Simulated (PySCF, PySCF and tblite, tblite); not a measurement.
# C6H11NO: conformers and averaged spectra

Aim: find the conformers of C6H11NO (`CC(=O)/C=C/N(C)C`), weigh them, and average their properties.

Computed with tblite 0.8.0 (tight binding) and PySCF 2.14.0 (DFT, with response routines of our own); each step states its level. Atoms count from 0 throughout.

### 1 The starting structure

19 atoms, charge 0, multiplicity 1; geometry from: MMFF94s geometry.

Bonds of the start (Å): C0–C1 1.51, C0–H10 1.08, C0–H8 1.09, C0–H9 1.10, C1–C3 1.49, C1–O2 1.23, C3–C4 1.34, C3–H11 1.08, C4–H12 1.09, C4–N5 1.39, C6–H13 1.10, C6–H14 1.10, C6–H15 1.10, C7–H16 1.10, C7–H17 1.10, C7–H18 1.09, N5–C6 1.46, N5–C7 1.45.

### 2 GFN2-xTB relaxation, conformer 1

Job settings and geometry (Å):

```
{"job": {"xc": "GFN2-xTB", "basis": "xTB", "kind": "relax"}, "charge": 0, "multiplicity": 1}
C      3.189600     1.409400    -0.181900
C      2.215300     0.366600    -0.682400
O      2.570500    -0.473700    -1.507000
C      0.838200     0.410000    -0.126200
C     -0.070600    -0.512000    -0.476400
N     -1.396400    -0.634200    -0.080100
C     -2.045800     0.326800     0.806500
C     -2.253400    -1.671700    -0.619900
H      3.268100     2.202100    -0.927400
H      2.843400     1.840600     0.772000
H      4.156800     0.951600    -0.016700
H      0.603100     1.186800     0.586700
H      0.216100    -1.283200    -1.185700
H     -1.510300     0.385900     1.762800
H     -2.070800     1.325900     0.352000
H     -3.083800     0.038000     1.040300
H     -2.910900    -1.250500    -1.391900
H     -2.884800    -2.118400     0.163300
H     -1.684100    -2.490900    -1.065200
```

Run with:

```bash
> OMP_NUM_THREADS=1 python ens_run.py task.json out
```

The driver reads the study from task.json and runs its stages one after another.

Output:

```text
step      E/eV     max force
  0    -691.61724    2.056
  1    -691.66586    1.025
  2    -691.69063    0.484
  3    -691.70912    0.541
  4    -691.72371    0.376
  5    -691.73118    0.206
  6    -691.73835    0.259
  7    -691.74432    0.274
  8    -691.74808    0.138
  9    -691.75106    0.146
 10    -691.75425    0.175
 11    -691.75699    0.184
 12    -691.75879    0.100
 13    -691.76008    0.075
 14    -691.76141    0.118
 15    -691.76265    0.113
 16    -691.76345    0.059
 17    -691.76395    0.050
 18    -691.76443    0.073
 19    -691.76496    0.088
 20    -691.76544    0.064
 21    -691.76580    0.040
 22    -691.76580    0.040
 23    -691.76596    0.035
 24    -691.76640    0.026
 25    -691.76647    0.029
 26    -691.76666    0.044
 27    -691.76695    0.048
 28    -691.76717    0.048
 29    -691.76752    0.048
 30    -691.76794    0.053
 31    -691.76850    0.067
 32    -691.76913    0.070
 33    -691.76987    0.067
 34    -691.77067    0.058
 35    -691.77148    0.073
 36    -691.77234    0.092
 37    -691.77331    0.083
 38    -691.77443    0.085
 39    -691.77553    0.085
 40    -691.77635    0.071
 41    -691.77696    0.071
 42    -691.77767    0.068
 43    -691.77851    0.065
 44    -691.77921    0.052
 45    -691.77961    0.039
 46    -691.77983    0.034
 47    -691.78000    0.053
 48    -691.78020    0.037
 49    -691.78051    0.035
 50    -691.78070    0.041
 51    -691.78116    0.055
 52    -691.78162    0.054
 53    -691.78204    0.050
 54    -691.78235    0.047
 55    -691.78266    0.044
 56    -691.78299    0.043
 57    -691.78339    0.043
 58    -691.78375    0.041
 59    -691.78404    0.042
 60    -691.78427    0.045
 61    -691.78452    0.033
 62    -691.78485    0.037
 63    -691.78518    0.038
 64    -691.78553    0.050
 65    -691.78603    0.058
 66    -691.78661    0.063
 67    -691.78719    0.062
 68    -691.78767    0.048
 69    -691.78806    0.043
 70    -691.78840    0.042
 71    -691.78864    0.044
 72    -691.78878    0.045
 73    -691.78896    0.032
 74    -691.78910    0.020
 75    -691.78922    0.020
 76    -691.78936    0.022
 77    -691.78949    0.027
 78    -691.78958    0.023
 79    -691.78967    0.025
 80    -691.78976    0.028
 81    -691.78986    0.026
 82    -691.78998    0.032
 83    -691.79015    0.038
 84    -691.79039    0.043
 85    -691.79071    0.050
 86    -691.79099    0.036
 87    -691.79119    0.028
 88    -691.79132    0.029
 89    -691.79135    0.072
 90    -691.79153    0.033
 91    -691.79163    0.017
 92    -691.79172    0.014
 93    -691.79178    0.016
 94    -691.79184    0.017
 95    -691.79192    0.020
 96    -691.79204    0.020
 97    -691.79216    0.021
 98    -691.79230    0.024
 99    -691.79245    0.026
100    -691.79261    0.026
101    -691.79277    0.029
102    -691.79291    0.027
103    -691.79301    0.025
104    -691.79312    0.022
105    -691.79324    0.026
106    -691.79339    0.023
107    -691.79354    0.029
108    -691.79367    0.027
109    -691.79379    0.029
110    -691.79390    0.030
111    -691.79401    0.024
112    -691.79414    0.017
113    -691.79422    0.014
114    -691.79428    0.017
115    -691.79433    0.018
116    -691.79439    0.016
117    -691.79444    0.016
118    -691.79448    0.015
119    -691.79451    0.015
120    -691.79453    0.010
121    -691.79455    0.008
122    -691.79456    0.007
123    -691.79457    0.007
124    -691.79458    0.005
125    -691.79458    0.005
126    -691.79459    0.005
127    -691.79460    0.006
128    -691.79460    0.006
129    -691.79461    0.006
130    -691.79462    0.005
131    -691.79463    0.005
132    -691.79463    0.005
133    -691.79463    0.005
134    -691.79464    0.005
135    -691.79465    0.004
136    -691.79465    0.004
```

Relaxing gained 0.177 eV and moved the atoms by 0.30 Å on average (rms).

**GFN2-xTB relaxation, conformer 2**

Job settings and geometry (Å):

```
{"job": {"xc": "GFN2-xTB", "basis": "xTB", "kind": "relax"}, "charge": 0, "multiplicity": 1}
C     -3.044300    -0.036500    -0.230000
C     -2.133800     0.159400    -1.412800
O     -2.554600     0.300800    -2.541700
C     -0.657300     0.169900    -1.203200
C     -0.058800     0.002800     0.000200
N      1.295800    -0.002400     0.277500
C      1.803400    -0.222300     1.632000
C      2.337500     0.119400    -0.747800
H     -4.084800    -0.008700    -0.577100
H     -2.880600    -1.007400     0.241700
H     -2.917600     0.772900     0.491800
H     -0.087700     0.307000    -2.101100
H     -0.661100    -0.140000     0.899400
H      1.021200    -0.100800     2.386100
H      2.199300    -1.232100     1.726100
H      2.596100     0.489300     1.886600
H      2.255300    -0.711500    -1.459900
H      3.338600     0.086300    -0.324800
H      2.223400     1.063100    -1.288700
```

Output:

```text
step      E/eV     max force
  0    -691.55354    1.637
  1    -691.61152    0.515
  2    -691.62867    0.429
  3    -691.64665    0.303
  4    -691.65530    0.207
  5    -691.66416    0.201
  6    -691.67122    0.228
  7    -691.67655    0.208
  8    -691.67975    0.138
  9    -691.68225    0.159
 10    -691.68459    0.152
 11    -691.68692    0.116
 12    -691.68917    0.100
 13    -691.69140    0.118
 14    -691.69358    0.109
 15    -691.69549    0.108
 16    -691.69696    0.078
 17    -691.69800    0.080
 18    -691.69882    0.072
 19    -691.69957    0.078
 20    -691.70023    0.073
 21    -691.70071    0.053
 22    -691.70098    0.045
 23    -691.70111    0.029
 24    -691.70111    0.029
 25    -691.70115    0.025
 26    -691.70124    0.015
 27    -691.70126    0.018
 28    -691.70133    0.022
 29    -691.70137    0.023
 30    -691.70142    0.022
 31    -691.70148    0.020
 32    -691.70155    0.019
 33    -691.70164    0.027
 34    -691.70175    0.027
 35    -691.70185    0.022
 36    -691.70193    0.023
 37    -691.70200    0.023
 38    -691.70208    0.025
 39    -691.70217    0.024
 40    -691.70226    0.020
 41    -691.70235    0.024
 42    -691.70244    0.021
 43    -691.70253    0.023
 44    -691.70263    0.024
 45    -691.70272    0.025
 46    -691.70280    0.028
 47    -691.70288    0.022
 48    -691.70293    0.016
 49    -691.70298    0.017
 50    -691.70301    0.020
 51    -691.70305    0.017
 52    -691.70309    0.014
 53    -691.70313    0.017
 54    -691.70317    0.020
 55    -691.70321    0.021
 56    -691.70326    0.018
 57    -691.70330    0.017
 58    -691.70334    0.017
 59    -691.70338    0.016
 60    -691.70342    0.015
 61    -691.70347    0.018
 62    -691.70353    0.022
 63    -691.70360    0.026
 64    -691.70367    0.026
 65    -691.70376    0.024
 66    -691.70386    0.026
 67    -691.70395    0.023
 68    -691.70403    0.018
 69    -691.70409    0.011
 70    -691.70412    0.012
 71    -691.70415    0.010
 72    -691.70416    0.015
 73    -691.70418    0.011
 74    -691.70422    0.012
 75    -691.70427    0.014
 76    -691.70431    0.016
 77    -691.70437    0.015
 78    -691.70443    0.013
 79    -691.70448    0.009
 80    -691.70450    0.008
 81    -691.70451    0.008
 82    -691.70453    0.006
 83    -691.70454    0.005
 84    -691.70454    0.006
 85    -691.70455    0.006
 86    -691.70456    0.007
 87    -691.70457    0.009
 88    -691.70459    0.009
 89    -691.70461    0.008
 90    -691.70462    0.008
 91    -691.70464    0.010
 92    -691.70466    0.011
 93    -691.70468    0.013
 94    -691.70470    0.010
 95    -691.70471    0.009
 96    -691.70472    0.010
 97    -691.70473    0.012
 98    -691.70475    0.014
 99    -691.70477    0.011
100    -691.70479    0.009
101    -691.70480    0.009
102    -691.70482    0.012
103    -691.70483    0.013
104    -691.70485    0.013
105    -691.70489    0.014
106    -691.70493    0.016
107    -691.70499    0.019
108    -691.70504    0.025
109    -691.70510    0.025
110    -691.70515    0.019
111    -691.70518    0.012
112    -691.70519    0.011
113    -691.70521    0.009
114    -691.70523    0.011
115    -691.70525    0.010
116    -691.70528    0.011
117    -691.70530    0.010
118    -691.70532    0.010
119    -691.70535    0.012
120    -691.70538    0.013
121    -691.70540    0.013
122    -691.70543    0.009
123    -691.70545    0.010
124    -691.70546    0.007
125    -691.70547    0.005
126    -691.70547    0.005
127    -691.70548    0.006
128    -691.70548    0.006
129    -691.70549    0.006
130    -691.70549    0.006
131    -691.70550    0.007
132    -691.70550    0.007
133    -691.70551    0.007
134    -691.70552    0.008
135    -691.70553    0.007
136    -691.70554    0.008
137    -691.70555    0.009
138    -691.70557    0.013
139    -691.70559    0.013
140    -691.70562    0.011
141    -691.70564    0.009
142    -691.70566    0.010
143    -691.70568    0.014
144    -691.70569    0.009
145    -691.70570    0.007
146    -691.70571    0.005
147    -691.70571    0.007
148    -691.70572    0.005
149    -691.70572    0.004
```

Relaxing gained 0.152 eV and moved the atoms by 0.15 Å on average (rms).

### 3 Shieldings, conformer 1: PBE0/pcSseg-1 in chloroform

Job settings and geometry (Å):

```
{"job": {"xc": "PBE0", "basis": "pcSseg-1", "solvent": "chloroform", "kind": "nmr", "pop": true}, "charge": 0, "multiplicity": 1}
C      3.106816     1.391191    -0.150743
C      2.189551     0.258468    -0.571458
O      2.592292    -0.669361    -1.254177
C      0.825993     0.379268    -0.103161
C     -0.077287    -0.573785    -0.432116
N     -1.367079    -0.655466    -0.066381
C     -1.982617     0.383167     0.721233
C     -2.249489    -1.634135    -0.644634
H      2.713774     2.339278    -0.512151
H      3.162278     1.435289     0.935226
H      4.101801     1.232456    -0.557282
H      0.573936     1.240710     0.493210
H      0.284622    -1.387424    -1.048572
H     -1.336414     0.645809     1.558595
H     -2.167687     1.284067     0.126587
H     -2.931625     0.022405     1.113808
H     -2.967193    -1.164013    -1.325660
H     -2.807665    -2.149045     0.141852
H     -1.673811    -2.369628    -1.201407
```

Output:

```text
coarse grid: 15488 points
cycle   1  E = -364.5638439987  dE =  1.118e+00  |g| = 8.185e-01  |ddm| = 3.804e+00
cycle   2  E = -364.2301325129  dE =  3.337e-01  |g| = 1.525e+00  |ddm| = 3.154e+00
cycle   3  E = -364.6956768530  dE = -4.655e-01  |g| = 1.759e-01  |ddm| = 2.476e+00
cycle   4  E = -364.7025265412  dE = -6.850e-03  |g| = 5.599e-02  |ddm| = 1.987e-01
cycle   5  E = -364.7031820908  dE = -6.555e-04  |g| = 2.078e-02  |ddm| = 5.809e-02
cycle   6  E = -364.7032733453  dE = -9.125e-05  |g| = 6.235e-03  |ddm| = 2.006e-02
cycle   7  E = -364.7032813420  dE = -7.997e-06  |g| = 2.137e-03  |ddm| = 6.036e-03
final grid: 148544 points
cycle   8  E = -364.7596270112  dE = -2.730e-05  |g| = 1.302e-02  |ddm| = 3.124e-02
cycle   9  E = -364.7595602054  dE =  6.681e-05  |g| = 2.267e-02  |ddm| = 3.319e-02
cycle  10  E = -364.7596625215  dE = -1.023e-04  |g| = 2.484e-03  |ddm| = 2.356e-02
cycle  11  E = -364.7596637766  dE = -1.255e-06  |g| = 2.048e-04  |ddm| = 2.242e-03
cycle  12  E = -364.7596637801  dE = -3.503e-09  |g| = 1.862e-04  |ddm| = 3.224e-04
cycle  13  E = -364.7596637874  dE = -7.322e-09  |g| = 3.571e-05  |ddm| = 1.495e-04
cycle  14  E = -364.7596637877  dE = -2.491e-10  |g| = 1.152e-05  |ddm| = 4.095e-05
converged SCF energy = -364.7596637877

GIAO shielding tensors (ppm)
atom      isotropic    diamagn.    paramagn.     s11        s22        s33       span
  0 C      154.568     251.185     -96.617    129.477    142.236    191.990     62.513
  1 C      -10.779     246.164    -256.944    -89.275    -49.575    106.512    195.787
  2 O     -162.615     405.550    -568.165   -584.863   -266.762    363.779    948.642
  3 C       89.736     262.005    -172.269     12.738    105.603    150.866    138.128
  4 C       30.584     257.120    -226.536    -63.973     29.104    126.621    190.594
  5 N      161.884     332.703    -170.819     85.333    197.611    202.707    117.374
  6 C      149.811     248.652     -98.842    128.546    135.220    185.667     57.121
  7 C      140.791     243.937    -103.147    107.805    128.011    186.555     78.750
  8 H       29.315      29.355      -0.040     25.947     29.220     32.778      6.831
  9 H       29.325      29.421      -0.096     25.983     29.113     32.879      6.896
 10 H       30.149      27.248       2.901     26.866     28.464     35.118      8.252
 11 H       26.625      37.754     -11.129     22.653     24.146     33.077     10.424
 12 H       24.048      34.966     -10.919     20.887     22.594     28.662      7.775
 13 H       28.675      32.308      -3.633     24.522     27.402     34.100      9.578
 14 H       28.897      31.168      -2.271     25.460     26.105     35.128      9.669
 15 H       28.904      30.152      -1.248     24.277     27.911     34.523     10.246
 16 H       28.409      28.204       0.204     24.513     25.920     34.793     10.280
 17 H       28.474      28.348       0.127     24.394     26.268     34.761     10.367
 18 H       28.525      29.365      -0.840     24.277     27.351     33.947      9.670
```

Run time: 27 s. Hardware: 1 thread of Arm Neoverse V2, shared host; peak memory 0.97 GiB.

In short: HOMO -5.98 eV, LUMO -0.57 eV; dipole 6.64 D.

### 4 Shieldings, conformer 2: PBE0/pcSseg-1 in chloroform

Job settings and geometry (Å):

```
{"job": {"xc": "PBE0", "basis": "pcSseg-1", "solvent": "chloroform", "kind": "nmr", "pop": false}, "charge": 0, "multiplicity": 1}
C     -2.984425     0.031290    -0.227299
C     -2.051596     0.123169    -1.422951
O     -2.500198     0.194009    -2.555097
C     -0.626306     0.120847    -1.176008
C     -0.049023     0.016700     0.041396
N      1.272218     0.061989     0.311076
C      1.779651    -0.299106     1.608523
C      2.243750     0.172830    -0.748423
H     -4.011739     0.057196    -0.580989
H     -2.818186    -0.899019     0.311190
H     -2.818781     0.867137     0.448506
H     -0.025772     0.201436    -2.069304
H     -0.668073    -0.090922     0.921476
H      0.971423    -0.313040     2.336678
H      2.247642    -1.289838     1.589543
H      2.527681     0.428282     1.933595
H      2.323792    -0.755746    -1.323057
H      3.216443     0.403926    -0.318285
H      1.961695     0.978111    -1.426269
```

Output:

```text
coarse grid: 15488 points
cycle   1  E = -364.5576640761  dE =  1.117e+00  |g| = 8.221e-01  |ddm| = 3.832e+00
cycle   2  E = -364.2069978718  dE =  3.507e-01  |g| = 1.546e+00  |ddm| = 2.952e+00
cycle   3  E = -364.6916403116  dE = -4.846e-01  |g| = 1.790e-01  |ddm| = 2.310e+00
cycle   4  E = -364.6989077601  dE = -7.267e-03  |g| = 5.609e-02  |ddm| = 2.035e-01
cycle   5  E = -364.6996252484  dE = -7.175e-04  |g| = 1.423e-02  |ddm| = 5.521e-02
cycle   6  E = -364.6996631629  dE = -3.791e-05  |g| = 6.319e-03  |ddm| = 1.482e-02
cycle   7  E = -364.6996710307  dE = -7.868e-06  |g| = 2.207e-03  |ddm| = 6.142e-03
final grid: 148544 points
cycle   8  E = -364.7571510735  dE = -4.495e-05  |g| = 1.367e-02  |ddm| = 4.918e-02
cycle   9  E = -364.7570714402  dE =  7.963e-05  |g| = 2.426e-02  |ddm| = 3.420e-02
cycle  10  E = -364.7571905796  dE = -1.191e-04  |g| = 2.672e-03  |ddm| = 2.416e-02
cycle  11  E = -364.7571920442  dE = -1.465e-06  |g| = 2.034e-04  |ddm| = 2.258e-03
cycle  12  E = -364.7571920501  dE = -5.970e-09  |g| = 1.559e-04  |ddm| = 3.276e-04
cycle  13  E = -364.7571920552  dE = -5.034e-09  |g| = 4.696e-05  |ddm| = 1.401e-04
cycle  14  E = -364.7571920556  dE = -4.179e-10  |g| = 1.486e-05  |ddm| = 4.828e-05
converged SCF energy = -364.7571920556

GIAO shielding tensors (ppm)
atom      isotropic    diamagn.    paramagn.     s11        s22        s33       span
  0 C      160.422     252.212     -91.790    142.193    148.530    190.543     48.350
  1 C      -11.067     247.409    -258.476    -87.555    -50.757    105.110    192.664
  2 O     -230.545     397.997    -628.542   -710.614   -291.446    310.425   1021.039
  3 C       82.755     259.820    -177.065     30.844     77.883    139.537    108.693
  4 C       28.545     258.765    -230.221    -63.672     29.347    119.959    183.631
  5 N      165.734     332.197    -166.463     97.445    196.358    203.400    105.956
  6 C      140.752     245.728    -104.975    108.082    127.611    186.563     78.481
  7 C      149.937     246.672     -96.735    128.334    136.660    184.818     56.484
  8 H       30.078      27.442       2.636     26.836     28.410     34.989      8.153
  9 H       29.275      30.783      -1.507     25.422     29.833     32.571      7.148
 10 H       29.281      30.768      -1.486     25.354     29.866     32.624      7.270
 11 H       26.790      35.801      -9.011     23.909     25.198     31.264      7.355
 12 H       24.426      36.400     -11.973     21.566     21.938     29.775      8.210
 13 H       28.612      30.543      -1.931     24.538     27.427     33.871      9.333
 14 H       28.410      29.268      -0.858     24.559     25.884     34.788     10.228
 15 H       28.485      29.193      -0.708     24.428     26.315     34.712     10.284
 16 H       28.953      30.100      -1.147     25.403     26.139     35.316      9.913
 17 H       28.895      29.218      -0.323     24.291     27.909     34.486     10.195
 18 H       28.661      30.781      -2.120     24.444     27.175     34.363      9.919
```

Run time: 25 s. Hardware: 1 thread of Arm Neoverse V2, shared host; peak memory 1 GiB.

In short: HOMO -6.02 eV, LUMO -0.65 eV; dipole 8.22 D.

(Continued in part 2 of 2.)
